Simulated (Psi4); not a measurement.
# SiCNCl2F (SMILES N#C[Si](F)(Cl)Cl) at B3LYP/cc-pVDZ

Aim: the energy change on altering one bond length of SiCNCl2F at B3LYP/cc-pVDZ, from 2 runs. Input form: a QCSchema input.

Program for the calculation: Psi4 1.11.

### Step 1. The structure to begin with

The species is SiCNCl2F (6 atoms), meant as a singlet with charge 0. As SMILES, `N#C[Si](F)(Cl)Cl`. The coordinates come from a PBE0-D4/def2-TZVP relaxation.

Bond lengths: N1–C2 1.151 Å, C2–Si3 1.830 Å, Si3–F4 1.572 Å, Si3–Cl5 2.006 Å, Si3–Cl6 2.006 Å. Angles: N1–C2–Si3 179.1°, C2–Si3–F4 107.4°, C2–Si3–Cl5 109.0°, C2–Si3–Cl6 109.0°, F4–Si3–Cl5 109.6°, F4–Si3–Cl6 109.6°, Cl5–Si3–Cl6 112.0°.

### Step 2. Energy and gradient at B3LYP/cc-pVDZ

job.json reads:

```json
{
  "schema_name": "qcschema_input",
  "schema_version": 1,
  "molecule": {
    "schema_name": "qcschema_molecule",
    "schema_version": 2,
    "symbols": ["N", "C", "Si", "F", "Cl", "Cl"],
    "geometry": [3.31193401, -2.57191726, 2.10553285, 1.74440619, -1.44242795, 1.10719054, -0.72168641, 0.3974094, -0.4712977, -2.78073199, -1.51537138, -1.43392418, 0.79916518, 2.22439662, -3.4251286, -2.2735295, 2.78677912, 2.03013278],
    "molecular_charge": 0,
    "molecular_multiplicity": 1,
    "fix_symmetry": "c1"
  },
  "driver": "gradient",
  "model": {
    "method": "b3lyp",
    "basis": "cc-pVDZ"
  },
  "keywords": {
    "puream": true,
    "e_convergence": 1e-09,
    "d_convergence": 1e-08,
    "scf_type": "pk",
    "dft_radial_points": 99,
    "dft_spherical_points": 590
  }
}
```

The run is started by

```bash
$ psi4 --qcschema job.json -n 1 --memory 2200MB
```

stdout:

```text
[...]
  Running in c1 symmetry.
[...]
  Nuclear repulsion =  414.637220101123148
[...]
  Multiplicity = 1
[...]
  Nalpha       = 35
  Nbeta        = 35
[...]
    Number of basis functions: 96
[...]
   @RKS iter   1: -1402.63101520320902   -1.82499e-01   6.05721e-03 ADIIS/DIIS
[...]
   @RKS iter  12: -1402.78992275146720   -4.54747e-13   2.61354e-09 DIIS
[...]
    Orbital Energies [Eh]
    ---------------------
    Doubly Occupied:
       1A   -101.580439     2A   -101.580423     3A    -66.305610
       4A    -24.741524     5A    -14.371848     6A    -10.238618
       7A     -9.501607     8A     -9.501569     9A     -7.261701
      10A     -7.261683    11A     -7.255224    12A     -7.255206
      13A     -7.255133    14A     -7.255114    15A     -5.441120
      16A     -3.801353    17A     -3.800483    18A     -3.798998
      19A     -1.247469    20A     -0.940217    21A     -0.893734
      22A     -0.868102    23A     -0.633756    24A     -0.546497
      25A     -0.505657    26A     -0.503301    27A     -0.460296
      28A     -0.439394    29A     -0.399018    30A     -0.392412
      31A     -0.385854    32A     -0.379691    33A     -0.367757
      34A     -0.364569    35A     -0.357726
[...]
  @RKS Final Energy: -1402.78992275146720
   => Energetics <=
    Nuclear Repulsion Energy =            414.6372201011231482
    One-Electron Energy =               -2761.4232941109785315
    Two-Electron Energy =                1024.8876126766783727
    DFT Exchange-Correlation Energy =     -80.8914614182901488
    Empirical Dispersion Energy =           0.0000000000000000
    VV10 Nonlocal Energy =                  0.0000000000000000
    Total Energy =                      -1402.7899227514672020
[...]
 Multipole Moments:
 ------------------------------------------------------------------------------------
     Multipole            Electronic (a.u.)      Nuclear  (a.u.)        Total (a.u.)
 ------------------------------------------------------------------------------------
 L = 1.  Multiply by 2.5417464519 to convert [e a0] to [Debye]
 Dipole X            :         -1.9459535            1.5047054           -0.4412481
 Dipole Y            :          1.1975929           -0.5990593            0.5985336
 Dipole Z            :         -1.2188455            0.9091388           -0.3097067
 Magnitude           :                                                    0.8055189
[...]
  -Total Gradient:
     Atom            X                  Y                   Z
    ------   -----------------  -----------------  -----------------
       1       -0.021862259550     0.015861750133    -0.013943710579
       2        0.016125037734    -0.011391218542     0.010255055996
       3       -0.025789394065    -0.011460900276    -0.013304290758
       4        0.030597793010     0.027958156202     0.014351305233
       5       -0.007174528441    -0.009068764219     0.014873456891
       6        0.008096812025    -0.011888270368    -0.012237059389
[...]
```

The result, in JSON:

```text
{
 "driver": "gradient",
 "model": {
  "method": "b3lyp",
  "basis": "cc-pVDZ"
 },
 "success": true,
 "return_result": [-0.02186225954951382, 0.015861750133038977, -0.013943710578515234, 0.01612503773379731, -0.01139121854173547, 0.01025505599638249, -0.02578939406501808, -0.011460900275756032, -0.013304290758373437, 0.03059779301036253, 0.027958156201637996, 0.014351305232826198, -0.007174528440933872, -0.009068764219321762, 0.014873456891425274, 0.008096812024977126, -0.011888270367744008, -0.012237059389278743],
 "properties": {
  "calcinfo_nbasis": 96,
  "calcinfo_nmo": 96,
  "calcinfo_nalpha": 35,
  "calcinfo_nbeta": 35,
  "calcinfo_natom": 6,
  "nuclear_repulsion_energy": 414.63722010112315,
  "return_energy": -1402.7899227514672,
  "return_gradient": [-0.02186225954951382, 0.015861750133038977, -0.013943710578515234, 0.01612503773379731, -0.01139121854173547, 0.01025505599638249, -0.02578939406501808, -0.011460900275756032, -0.013304290758373437, 0.03059779301036253, 0.027958156201637996, 0.014351305232826198, -0.007174528440933872, -0.009068764219321762, 0.014873456891425274, 0.008096812024977126, -0.011888270367744008, -0.012237059389278743],
  "scf_one_electron_energy": -2761.4232941109785,
  "scf_two_electron_energy": 1024.8876126766784,
  "scf_xc_energy": -80.89146141829015,
  "scf_dipole_moment": [-0.44124810561368566, 0.5985336272392838, -0.3097066974445184],
  "scf_total_energy": -1402.7899227514672,
  "scf_total_gradient": [-0.02186225954951382, 0.015861750133038977, -0.013943710578515234, 0.01612503773379731, -0.01139121854173547, 0.01025505599638249, -0.02578939406501808, -0.011460900275756032, -0.013304290758373437, 0.03059779301036253, 0.027958156201637996, 0.014351305232826198, -0.007174528440933872, -0.009068764219321762, 0.014873456891425274, 0.008096812024977126, -0.011888270367744008, -0.012237059389278743],
  "scf_iterations": 12
 }
}
```

Wall time 97 s (1 thread of AMD EPYC 7R43 (Zen 3), shared host); peak memory 1.2 GiB.

### Step 3. The distorted shape, same level

ccl2fnsi.json reads:

```json
{
 "schema_name": "qcschema_input",
 "schema_version": 1,
 "molecule": {
  "schema_name": "qcschema_molecule",
  "schema_version": 2,
  "symbols": ["N", "C", "Si", "F", "Cl", "Cl"],
  "geometry": [2.09528297, -4.03346923, 4.4685371, 0.52775515, -2.90397993, 3.47019479, -1.93833744, -1.06414258, 1.89170656, -3.99738302, -2.97692336, 0.92908007, 0.79916518, 2.22439662, -3.4251286, -3.49018053, 1.32522714, 4.39313703],
  "molecular_charge": 0,
  "molecular_multiplicity": 1,
  "fix_symmetry": "c1",
  "fix_com": true,
  "fix_orientation": true
 },
 "driver": "gradient",
 "model": {
  "method": "b3lyp",
  "basis": "cc-pVDZ"
 },
 "keywords": {
  "puream": true,
  "e_convergence": 1e-09,
  "d_convergence": 1e-08,
  "scf_type": "pk",
  "dft_radial_points": 99,
  "dft_spherical_points": 590
 }
}
```

The run is started by

```bash
$ psi4 --qcschema ccl2fnsi.json -n 1 --memory 2200MB
```

stdout, shortened:

```text
[...]
  Running in c1 symmetry.
[...]
  Nuclear repulsion =  354.778717279089847
[...]
  Multiplicity = 1
[...]
  Nalpha       = 35
  Nbeta        = 35
[...]
    Number of basis functions: 96
[...]
   @RKS iter   1: -1402.33595930168030   -3.52677e-01   7.01614e-03 ADIIS/DIIS
[...]
   @RKS iter  16: -1402.64084082131785   -7.73070e-12   5.39829e-09 DIIS
[...]
  @RKS Final Energy: -1402.64084082131785
   => Energetics <=
    Nuclear Repulsion Energy =            354.7787172790898467
    One-Electron Energy =               -2641.1457041519556697
    Two-Electron Energy =                 964.4682218251535915
    DFT Exchange-Correlation Energy =     -80.7420757736055918
    Empirical Dispersion Energy =           0.0000000000000000
    VV10 Nonlocal Energy =                  0.0000000000000000
    Total Energy =                      -1402.6408408213176244
[...]
 Multipole Moments:
 ------------------------------------------------------------------------------------
     Multipole            Electronic (a.u.)      Nuclear  (a.u.)        Total (a.u.)
 ------------------------------------------------------------------------------------
 L = 1.  Multiply by 2.5417464519 to convert [e a0] to [Debye]
 Dipole X            :         89.8938817          -91.0269206           -1.1330389
 Dipole Y            :         26.6981577          -27.0048666           -0.3067090
 Dipole Z            :       -102.0480024          103.4026842            1.3546818
 Magnitude           :                                                    1.7924872
[...]
  -Total Gradient:
     Atom            X                  Y                   Z
    ------   -----------------  -----------------  -----------------
       1       -0.024473945214     0.017702922534    -0.015657004968
       2        0.017363897844    -0.017770858899     0.019123210912
       3       -0.036093144186    -0.026312305160     0.006125795593
       4        0.026025499419     0.023495042064     0.020740542396
       5        0.013548984553     0.016180772540    -0.026114518790
       6        0.003626516624    -0.013283638242    -0.004220976972
[...]
```

The result, in JSON:

```text
{
 "driver": "gradient",
 "model": {
  "method": "b3lyp",
  "basis": "cc-pVDZ"
 },
 "success": true,
 "return_result": [-0.024473945213587478, 0.017702922533599563, -0.015657004968079147, 0.017363897844199394, -0.01777085889885316, 0.019123210911956456, -0.0360931441857195, -0.02631230516011951, 0.0061257955931973695, 0.026025499418603104, 0.02349504206431774, 0.02074054239621885, 0.013548984553303394, 0.01618077253994932, -0.02611451879040963, 0.0036265166243999725, -0.013283638241926021, -0.004220976971670037],
 "properties": {
  "calcinfo_nbasis": 96,
  "calcinfo_nmo": 96,
  "calcinfo_nalpha": 35,
  "calcinfo_nbeta": 35,
  "calcinfo_natom": 6,
  "nuclear_repulsion_energy": 354.77871727908985,
  "return_energy": -1402.6408408213179,
  "return_gradient": [-0.024473945213587478, 0.017702922533599563, -0.015657004968079147, 0.017363897844199394, -0.01777085889885316, 0.019123210911956456, -0.0360931441857195, -0.02631230516011951, 0.0061257955931973695, 0.026025499418603104, 0.02349504206431774, 0.02074054239621885, 0.013548984553303394, 0.01618077253994932, -0.02611451879040963, 0.0036265166243999725, -0.013283638241926021, -0.004220976971670037],
  "scf_one_electron_energy": -2641.1457041519557,
  "scf_two_electron_energy": 964.4682218251536,
  "scf_xc_energy": -80.74207577360559,
  "scf_dipole_moment": [-1.1330389348638192, -0.3067089610345022, 1.3546817994052702],
  "scf_total_energy": -1402.6408408213179,
  "scf_total_gradient": [-0.024473945213587478, 0.017702922533599563, -0.015657004968079147, 0.017363897844199394, -0.01777085889885316, 0.019123210911956456, -0.0360931441857195, -0.02631230516011951, 0.0061257955931973695, 0.026025499418603104, 0.02349504206431774, 0.02074054239621885, 0.013548984553303394, 0.01618077253994932, -0.02611451879040963, 0.0036265166243999725, -0.013283638241926021, -0.004220976971670037],
  "scf_iterations": 16
 }
}
```

Wall time 75 s (1 thread of AMD EPYC 7R43 (Zen 3), shared host); peak memory 1.1 GiB.

### Step 4. Results

Level: B3LYP/cc-pVDZ.

| quantity | value |
| --- | --- |
| first shape: total energy | -1402.78992 Eh |
| first shape: dipole moment | 2.05 D |
| first shape: HOMO energy | -9.73 eV |
| first shape: LUMO energy | -1.37 eV |
| first shape: HOMO–LUMO gap | 8.36 eV |
| first shape: largest force on an atom | 2.255 eV/Å |
| distorted shape: total energy | -1402.64084 Eh |
| distorted shape: dipole moment | 4.56 D |
| distorted shape: HOMO energy | -7.64 eV |
| distorted shape: LUMO energy | -5.88 eV |
| distorted shape: HOMO–LUMO gap | 1.77 eV |
| distorted shape: largest force on an atom | 2.318 eV/Å |
| energy change with the Si3–Cl5 bond stretched from 2.006 to 3.611 Å | 4.057 eV |

**Reading.** One bond (distorted shape) is far stretched, which a spin-restricted single reference describes badly; a broken-symmetry solution may lie lower. With the Si3–Cl5 bond stretched from 2.006 to 3.611 Å the energy rises by 4.06 eV (94 kcal/mol). The first shape isn't relaxed at this level, so the change isn't measured from a minimum. A restricted reference can't describe the breaking bond well at this length. The largest force (first shape) is 2.26 eV/Å: the shape isn't a stationary point for this species at this level.
